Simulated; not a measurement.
# EuPd2As2 (I4/mmm): energies of magnetic orders

The task here is to estimate one member of a computed series from the others.

Method: DFT PBE+U (U_eff = 6 eV on Eu 4f), scalar-relativistic, plane waves, PAW.

**The structure to begin with**

It takes space group I4/mmm (No. 139, tetragonal). Conventional cell: a = 4.385 Å, b = 4.385 Å, c = 10.452 Å, α = 90.00°, β = 90.00°, γ = 90.00°. Around Eu (site symmetry 4/mmm) lie 8 As at 3.35 Å and 8 Pd at 3.41 Å. Around Pd (site symmetry -4m2) lie 4 As at 2.57 Å. As (site symmetry 4mm) has 1 As at 2.54 Å and 4 Pd at 2.57 Å and 4 Eu at 3.35 Å as nearest neighbours.

Structure file:

```cif
data_structure
_symmetry_space_group_name_H-M 'I4/mmm'
_symmetry_Int_Tables_number 139
_cell_length_a 4.3849
_cell_length_b 4.3849
_cell_length_c 10.4519
_cell_angle_alpha 90.000
_cell_angle_beta 90.000
_cell_angle_gamma 90.000
_cell_volume 200.96
loop_
_atom_site_label
_atom_site_type_symbol
_atom_site_symmetry_multiplicity
_atom_site_Wyckoff_symbol
_atom_site_fract_x
_atom_site_fract_y
_atom_site_fract_z
_atom_site_occupancy
Eu1 Eu 2 a 0.00000 0.00000 0.00000 1
Pd1 Pd 4 d 0.00000 0.50000 0.25000 1
As1 As 4 e 0.00000 0.00000 0.37830 1
```

An earlier run at PBE+U (U_eff = 6 eV on Eu 4f) left this cell at 20.096 Å³/atom and 0.02 GPa (6×6×6 mesh).

The first run:

input.yaml reads:

```yaml
crystal:
  lattice:
    - [4.3848839498, 0.0, 0.0]
    - [0.0, 4.3848839498, 0.0]
    - [0.0, 0.0, 10.451914966]
  atoms:
    - { symbol: Eu, position: [0.0, 0.0, 0.0], spin: 7.0 }
    - { symbol: Pd, position: [0.0, 0.5, 0.25] }
    - { symbol: Pd, position: [0.5, 0.0, 0.25] }
    - { symbol: As, position: [0.0, 0.0, 0.3782962026] }
    - { symbol: As, position: [0.0, 0.0, 0.6217037974] }
    - { symbol: Eu, position: [0.5, 0.5, 0.5], spin: 7.0 }
    - { symbol: Pd, position: [0.5, 1.0, 0.75] }
    - { symbol: Pd, position: [1.0, 0.5, 0.75] }
    - { symbol: As, position: [0.5, 0.5, 0.8782962026] }
    - { symbol: As, position: [0.5, 0.5, 1.1217037974] }
basis:
  ecutwfc: 300
  ecutrho_ratio: 4
kpoints:
  mp_grid: { grid: [3, 3, 2] }
hamiltonian:
  xc: pbe
  hubbard: { sites: [{ species: Eu, l: f, u_eff: 6.0 }] }
scf:
  occupations: { method: gaussian, width: 0.05 }
output:
  forces: true
  stress: true
  eigenvalues: true
  populations: true
  hubbard: { sites: [{ species: Eu, l: f }] }
magnetization:
  spin_polarized: true
```

Command:

```console
> dft run input.yaml --threads 4 --pin off --max-ram 10240MiB --backend cpu --events-out ev --progress --plain --runs-dir out
```

Among the steps run: Coarse mesh, to find the state of the open shells; Ferromagnetic, larger cell; Antiferromagnetic, propagation vector (1, 1, 1); Antiferromagnetic, propagation vector (1/2, 1/2, 0); Antiferromagnetic, propagation vector (1/2, 0, 1/2).

One of the session's tables, all rows but one given; the rest of the session is left out.

```
                                              order  above the lowest (meV/atom)
                                      ferromagnetic                          0.8
    antiferromagnetic, propagation vector (1, 1, 1)                            ?
antiferromagnetic, propagation vector (1/2, 1/2, 0)                          0.9
antiferromagnetic, propagation vector (1/2, 0, 1/2)                          0.0
```

Q: Estimate the row for antiferromagnetic, propagation vector (1, 1, 1) from the others.

As computed: above the lowest (meV/atom): 1.2. In the column «above the lowest (meV/atom)» it is the highest.

The first row is the run of the earlier session that started with parallel moments (-6485.4984 eV/atom). A larger cell is measured against the parallel state in that same cell where that was run, so that mesh errors cancel.

The work goes on in this order: antiferromagnetic, propagation vector (1/2, 0, 1/2), the lowest.

To keep in mind: These runs use low settings on purpose, so the order of the states isn't a property of the material. Only these orders were tried, at zero temperature; the one found in experiment may not be among them. Warnings in the runs' records: filled band counts differ across k points, cutoff below recommended, stability check not made.

Time and hardware: 10 of the runs behind this (inputs of 5 to 10 atoms) took 9.4 s to 3 min of wall time each (median 24 s), on 4 threads of Arm Neoverse V1. The hosts were shared, so the times are rough. The program was a development build.
